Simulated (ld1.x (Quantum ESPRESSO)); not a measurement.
**Pseudopotential generation for Be: ultrasoft, PBE**

Aim: build the potential from the settings below, then test how well it stands in for the atom: other configurations, scattering, ghost states and the plane-wave cutoff that it needs.

Method: ld1.x (Quantum ESPRESSO) 7.5, PBE, scalar-relativistic.

### 1 The atom and the settings

The settings as typed:

```json
{"element": "beryllium (Be, Z = 4)", "type": "ultrasoft", "frozen core": "[He]", "valence charge": "2", "reference configuration": "2s2 2p0", "partial waves": "2s (bound): rcut 1.70, rcutus 2.20 bohr; 2s channel at 4.8 Ry: rcut 1.70, rcutus 2.20 bohr; 2p (bound, empty): rcut 2.40, rcutus 2.75 bohr; 2p channel at 3.35 Ry: rcut 2.40, rcutus 2.75 bohr; 3d channel at -0.15 Ry: rcut 2.25, rcutus 2.40 bohr; 3d channel at 2 Ry: rcut 2.25, rcutus 2.40 bohr", "local potential": "all-electron potential smoothed inside 1.90 bohr (lloc = -2)", "core correction": "not asked for", "augmentation charge": "built from norm-conserving waves at rcut, not smoothed further"}
```

### 2 Generating the potential

Be.in

```
 &input
   title='Be', zed=4., rel=1, dft='PBE', iswitch=3,
   config='[He] 2s2 2p0 3d-2',
   nld=3, rlderiv=3.00, eminld=-2.0, emaxld=5.0, deld=0.02
 /
 &inputp
   pseudotype=3, tm=.true., lloc=-2, rcloc=1.90,
   nlcc=.false.,
   file_pseudopw='Be.UPF', file_wfcaegen='ae.wfc', file_wfcncgen='nc.wfc', file_beta='beta', file_chi='chi', file_wfcusgen='us.wfc'
 /
6
2S  1  0   2.00   0.00  1.70  2.20  0.0
2S  1  0   0.00   4.80  1.70  2.20  0.0
2P  2  1   0.00   0.00  2.40  2.75  0.0
2P  2  1   0.00   3.35  2.40  2.75  0.0
3D  3  2  -2.00  -0.15  2.25  2.40  0.0
3D  3  2  -2.00   2.00  2.25  2.40  0.0
 &test
   configts(1)='2s2 2p0'
 /
```

Launch:

```sh
$ ld1.x < Be.in > Be.out
```

Output in Be.out (without the banner and most projector matrices):

```text
     Program LD1 v.7.5
     --------------------------- All-electron run ----------------------------

     Be
     scalar relativistic calculation

     atomic number is  4.00
     dft =PBE   lsd =0 sic =0 latt =0  beta=0.20 tr2=1.0E-14
     Exchange-correlation= PBE
                           (   1   4   3   4   0   0   0)
     mesh =1041 r(mesh) = 100.85720 a.u. xmin = -7.00 dx = 0.01250
     1 Ry =  13.60569312 eV, c = 137.03599908

     n l     nl                  e(Ry)          e(Ha)          e(eV)
     1 0     1S 1( 2.00)        -7.8065        -3.9033      -106.2130
     2 0     2S 1( 2.00)        -0.4123        -0.2062        -5.6098
     2 1     2P 1( 0.00)        -0.1484        -0.0742        -2.0185

     final scf error:  5.8E-15 reached in  21 iterations

     Etot =     -29.265949 Ry,     -14.632974 Ha,    -398.183518 eV

     Ekin =      29.133169 Ry,      14.566584 Ha,     396.376955 eV
     Encl =     -67.300390 Ry,     -33.650195 Ha,    -915.668457 eV
     Eh   =      14.340977 Ry,       7.170488 Ha,     195.118930 eV
     Exc  =      -5.439704 Ry,      -2.719852 Ha,     -74.010946 eV

     normalization and overlap integrals

     s(1S/1S) =  1.000000  <r> =   0.4208  <r2> =    0.2416  r(max) =   0.2661
     s(2S/2S) =  1.000000  <r> =   2.6034  <r2> =    8.1460  r(max) =   2.0415
     s(2P/2P) =  1.000000  <r> =   3.2186  <r2> =   13.2412  r(max) =   2.2846

     ------------------------ End of All-electron run ------------------------

     --------------------- Generating US pseudopotential ---------------------

      Generating local potential from pseudized AE potential:
      Matching radius rcloc =   1.9000
      Enforcing V''(0)=0 (lloc=-2)

      Local pseudo, rcloc= 1.894 Estimated cut-off energy=     7.94 Ry

      Wfc   2S  rcut= 1.714  Using Troullier-Martins method
      Wfc-us  2S rcutus= 2.201  Estimated cut-off energy=     9.33 Ry

      Wfc   2S  rcut= 1.714  Using Troullier-Martins method
      Wfc-us  2S rcutus= 2.201  Estimated cut-off energy=    24.50 Ry

      Wfc   2P  rcut= 2.372  Using Troullier-Martins method
      Wfc-us  2P rcutus= 2.756  Estimated cut-off energy=    10.03 Ry

      Wfc   2P  rcut= 2.372  Using Troullier-Martins method
      Wfc-us  2P rcutus= 2.756  Estimated cut-off energy=    11.65 Ry

      Wfc   3D  rcut= 2.256  Using Troullier-Martins method
      Wfc-us  3D rcutus= 2.372  Estimated cut-off energy=    17.96 Ry

      Wfc   3D  rcut= 2.256  Using Troullier-Martins method
      Wfc-us  3D rcutus= 2.372  Estimated cut-off energy=    20.66 Ry

     ------------------- End of pseudopotential generation -------------------

     [... the all-electron block is printed once more ...]


     Computing logarithmic derivative in   2.98911
     Computing logarithmic derivative in   2.98911
     Computing the partial wave expansion
     R is outside the sphere for l=    0 j= 0.00
     R is outside the sphere for l=    0 j= 0.00
     R is outside the sphere for l=    1 j= 0.00
     R is outside the sphere for l=    1 j= 0.00
     R is outside the sphere for l=    2 j= 0.00
     R is outside the sphere for l=    2 j= 0.00

     ---------------------- Testing the pseudopotential ----------------------

     Be
     scalar relativistic calculation

     atomic number is  4.00   valence charge is  2.00
     dft =PBE   lsd =0 sic =0 latt =0  beta=0.20 tr2=1.0E-14
     mesh =1041 r(mesh) = 100.85720 xmin = -7.00 dx = 0.01250

     n l     nl             e AE (Ry)        e PS (Ry)    De AE-PS (Ry)
     1 0     2S   1( 2.00)       -0.41231       -0.41231        0.00000
     2 1     2P   1( 0.00)       -0.14836       -0.14836        0.00000

     eps = 9.8E-16  iter =  4

     Etot =     -29.265949 Ry,     -14.632974 Ha,    -398.183518 eV
     Etotps =    -1.998388 Ry,      -0.999194 Ha,     -27.189454 eV

     Ekin =       0.677576 Ry,       0.338788 Ha,       9.218893 eV
     Encl =      -3.547315 Ry,      -1.773657 Ha,     -48.263677 eV
     Ehrt =       1.393596 Ry,       0.696798 Ha,      18.960839 eV
     Ecxc =      -0.762604 Ry,      -0.381302 Ha,     -10.375756 eV
     Epseu=       0.240359 Ry,       0.120179 Ha,       3.270247 eV

     ---------------------- End of pseudopotential test ----------------------
```

Wall time 1 s (1 thread of Neoverse-V1, shared host). This counts the later configuration tests of the new file too.

Partial waves on a coarse radial grid (AE all-electron, PS pseudo):

```csv
r (bohr),2p AE,2p PS
0.138,0.0223,0.0067
0.275,0.0699,0.0261
0.413,0.1271,0.0573
0.550,0.1853,0.0982
0.688,0.2412,0.1468
0.825,0.2922,0.1999
0.963,0.3380,0.2552
1.100,0.3780,0.3094
1.238,0.4141,0.3608
1.375,0.4453,0.4065
1.513,0.4715,0.4459
1.650,0.4924,0.4775
1.788,0.5087,0.5016
1.925,0.5203,0.5182
2.062,0.5279,0.5283
2.200,0.5318,0.5330
2.338,0.5323,0.5333
2.475,0.5299,0.5304
2.613,0.5251,0.5251
2.750,0.5181,0.5181
2.888,0.5093,0.5093
3.025,0.4990,0.4990
3.162,0.4876,0.4876
3.300,0.4752,0.4752
3.438,0.4620,0.4620
3.575,0.4485,0.4485
```

### 3 Transferability test

Be.test.in

```
 &input
   title='Be', zed=4., rel=1, dft='PBE', iswitch=2,
   config='[He] 2s2 2p0 3d-2'
 /
 &test
   file_pseudo='Be.UPF', nconf=6,
   configts(1)='2s2 2p0',
   configts(2)='2s1 2p0',
   configts(3)='2s1.5 2p0',
   configts(4)='2s1 2p1',
   configts(5)='2s0 2p2',
   configts(6)='2s0 2p1'
 /
```

Launch:

```sh
$ ld1.x < Be.test.in > Be.test.out
```

Be.test.out, the pseudopotential blocks:

```text
     ---------------------- Testing the pseudopotential ----------------------

     Be
     scalar relativistic calculation

     atomic number is  4.00   valence charge is  2.00
     dft =PBE   lsd =0 sic =0 latt =0  beta=0.20 tr2=1.0E-14
     mesh =1041 r(mesh) = 100.85720 xmin = -7.00 dx = 0.01250

     n l     nl             e AE (Ry)        e PS (Ry)    De AE-PS (Ry)
     1 0     2S   1( 2.00)       -0.41231       -0.41231        0.00000
     2 1     2P   1( 0.00)       -0.14836       -0.14836        0.00000

     eps = 9.7E-16  iter =  4

     Etot =     -29.265949 Ry,     -14.632974 Ha,    -398.183519 eV
     Etotps =    -1.998388 Ry,      -0.999194 Ha,     -27.189454 eV

     Ekin =       0.677576 Ry,       0.338788 Ha,       9.218893 eV
     Encl =      -3.547315 Ry,      -1.773657 Ha,     -48.263677 eV
     Ehrt =       1.393596 Ry,       0.696798 Ha,      18.960839 eV
     Ecxc =      -0.762604 Ry,      -0.381302 Ha,     -10.375756 eV
     Epseu=       0.240359 Ry,       0.120179 Ha,       3.270247 eV

     ---------------------- End of pseudopotential test ----------------------

     ---------------------- Testing the pseudopotential ----------------------

     Be
     [...]
     n l     nl             e AE (Ry)        e PS (Ry)    De AE-PS (Ry)
     1 0     2S   1( 1.00)       -1.00697       -1.00525       -0.00172
     2 1     2P   1( 0.00)       -0.71855       -0.70614       -0.01241  !

     eps = 7.3E-15  iter = 30

     Etot =     -28.563987 Ry,     -14.281994 Ha,    -388.632847 eV
     Etotps =    -1.296708 Ry,      -0.648354 Ha,     -17.642617 eV
     dEtot_ae =       0.701961 Ry
     dEtot_ps =       0.701680 Ry,   Delta E=       0.000282 Ry

     [...]
     ---------------------- End of pseudopotential test ----------------------

     ---------------------- Testing the pseudopotential ----------------------

     Be
     [...]
     n l     nl             e AE (Ry)        e PS (Ry)    De AE-PS (Ry)
     1 0     2S   1( 1.50)       -0.69809       -0.69811        0.00002
     2 1     2P   1( 0.00)       -0.41669       -0.41431       -0.00238

     eps = 4.2E-15  iter = 38

     Etot =     -28.989532 Ry,     -14.494766 Ha,    -394.422676 eV
     Etotps =    -1.721959 Ry,      -0.860979 Ha,     -23.428440 eV
     dEtot_ae =       0.276417 Ry
     dEtot_ps =       0.276429 Ry,   Delta E=      -0.000013 Ry

     [...]
     ---------------------- End of pseudopotential test ----------------------

     ---------------------- Testing the pseudopotential ----------------------

     Be
     [...]
     n l     nl             e AE (Ry)        e PS (Ry)    De AE-PS (Ry)
     1 0     2S   1( 1.00)       -0.45311       -0.45526        0.00215
     2 1     2P   1( 1.00)       -0.18631       -0.18817        0.00186

     eps = 6.7E-15  iter = 38

     Etot =     -29.000445 Ry,     -14.500222 Ha,    -394.571149 eV
     Etotps =    -1.732903 Ry,      -0.866451 Ha,     -23.577341 eV
     dEtot_ae =       0.265504 Ry
     dEtot_ps =       0.265485 Ry,   Delta E=       0.000019 Ry

     [...]
     ---------------------- End of pseudopotential test ----------------------

     ---------------------- Testing the pseudopotential ----------------------

     Be
     [...]
     n l     nl             e AE (Ry)        e PS (Ry)    De AE-PS (Ry)
     1 0     2S   1( 0.00)       -0.48384       -0.49043        0.00659  !
     2 1     2P   1( 2.00)       -0.21601       -0.22097        0.00496

     eps = 6.8E-15  iter = 11

     Etot =     -28.732990 Ry,     -14.366495 Ha,    -390.932239 eV
     Etotps =    -1.464509 Ry,      -0.732254 Ha,     -19.925658 eV
     dEtot_ae =       0.532959 Ry
     dEtot_ps =       0.533879 Ry,   Delta E=      -0.000920 Ry

     [...]
     ---------------------- End of pseudopotential test ----------------------

     ---------------------- Testing the pseudopotential ----------------------

     Be
     [...]
     n l     nl             e AE (Ry)        e PS (Ry)    De AE-PS (Ry)
     1 0     2S   1( 0.00)       -1.01051       -1.03124        0.02073  !
     2 1     2P   1( 1.00)       -0.72432       -0.73372        0.00940  !

     eps = 8.7E-15  iter = 11

     Etot =     -28.276661 Ry,     -14.138331 Ha,    -384.723579 eV
     Etotps =    -0.998313 Ry,      -0.499156 Ha,     -13.582737 eV
     dEtot_ae =       0.989287 Ry
     dEtot_ps =       1.000075 Ry,   Delta E=      -0.010788 Ry

     [...]
     ---------------------- End of pseudopotential test ----------------------
```

Excitation and ionisation energies from 2s2 2p0, with the error of the potential.

| valence configuration | charge | ΔE all-electron (eV) | error AE − PS (meV) |
| --- | --- | --- | --- |
| 2s1 2p0 | +1 | 9.551 | +3.8 |
| 2s1.5 2p0 | +0.5 | 3.761 | -0.2 |
| 2s1 2p1 | 0 | 3.612 | +0.3 |
| 2s0 2p2 | 0 | 7.251 | -13 |
| 2s0 2p1 | +1 | 13.460 | -147 |

### 4 Scattering by logarithmic derivatives

Taken from the files of the generation run. The phase is arctan(r·u′/u) with u = r·R, unwrapped, with energies in Ry. A pole is an energy at which the radial function vanishes at the test radius. The pseudo phase is shifted by a multiple of π to meet the all-electron one at the reference energy. Levels narrower than the energy grid can be missing from the poles. The last column is the largest difference on the grid between −1 and +1 Ry.

| channel | radius (bohr) | reference (Ry) | poles AE | poles PS | window around the reference with phases within 0.05 rad (Ry) | largest difference near zero (rad) |
| --- | --- | --- | --- | --- | --- | --- |
| s | 2.99 | -0.41 | 0.25, 4.76 | 0.27, 4.74 | below 1.3 | 0.023 |
| p | 2.99 | -0.15 | 0.50, 4.15 | 0.96 | -0.3 to 0.1 | 0.159 |
| d | 2.99 | -0.15 | 2.48 | 2.48 | the whole range | 0.000 |

Phases (rad) along the scan:

| E (Ry) | p AE | p PS | s AE | s PS |
| --- | --- | --- | --- | --- |
| -2.00 | 1.314 | 1.349 | 1.285 | 1.286 |
| -1.52 | 1.266 | 1.308 | 1.210 | 1.212 |
| -1.04 | 1.175 | 1.228 | 1.021 | 1.024 |
| -0.56 | 0.903 | 0.968 | -0.099 | -0.096 |
| -0.08 | -0.737 | -0.729 | -1.390 | -1.387 |
| 0.40 | -1.515 | -1.424 | -1.622 | -1.613 |
| 0.88 | -1.717 | -1.558 | -1.749 | -1.727 |
| 1.36 | -1.913 | -1.616 | -1.902 | -1.840 |
| 1.84 | -2.467 | -1.652 | -2.262 | -2.028 |
| 2.32 | -3.995 | -1.680 | -3.538 | -2.542 |
| 2.80 | -4.450 | -1.703 | -4.308 | -3.749 |
| 3.28 | -4.593 | -1.727 | -4.516 | -4.300 |
| 3.76 | -4.668 | -1.751 | -4.610 | -4.486 |
| 4.24 | -4.722 | -1.780 | -4.667 | -4.582 |
| 4.72 | -4.769 | -1.814 | -4.709 | -4.695 |

### 5 Plane-wave convergence, by spherical Bessel functions

This step uses the generator's waves and projectors in a separate script. Basis: spherical Bessel functions vanishing at 20 bohr, q² up to the cutoff; potential fixed at the reference.

Even at 400 Ry an occupied level stays 248 mRy from its reference, so no cutoffs are read; the levels have long settled, so the basis size isn't the cause: the level found isn't the valence state, or the test fails for this file. The basis also finds a p level at -2.25 Ry, below the valence levels, which may be a ghost. The ghost test is not conclusive.

### 6 Summary of results

| quantity | value |
| --- | --- |
| cutoffs | not determined |
| bound ghosts | not determined |
| largest test error (AE − PS) | -147 meV, for 2s0 2p1 |
| largest phase difference near zero energy, channels read | 0.159 rad |
| lowest eigenvalue of the overlap (Bessel basis) | 0.423 (p) |

The worst unpolarised test, 2s0 2p1, is off by 147 meV on 13.5 eV; by total energies transferability rates as poor. Even at 400 Ry an occupied level stays 248 mRy from its reference, so no cutoffs are read; the levels have long settled, so the basis size isn't the cause: the level found isn't the valence state, or the test fails for this file. The basis also finds a p level at -2.25 Ry, below the valence levels, which may be a ghost. Ghosts could not be judged. Near zero energy the largest phase difference among the channels read is 0.16 rad, in the p channel. All of this concerns the isolated atom, not yet a solid.
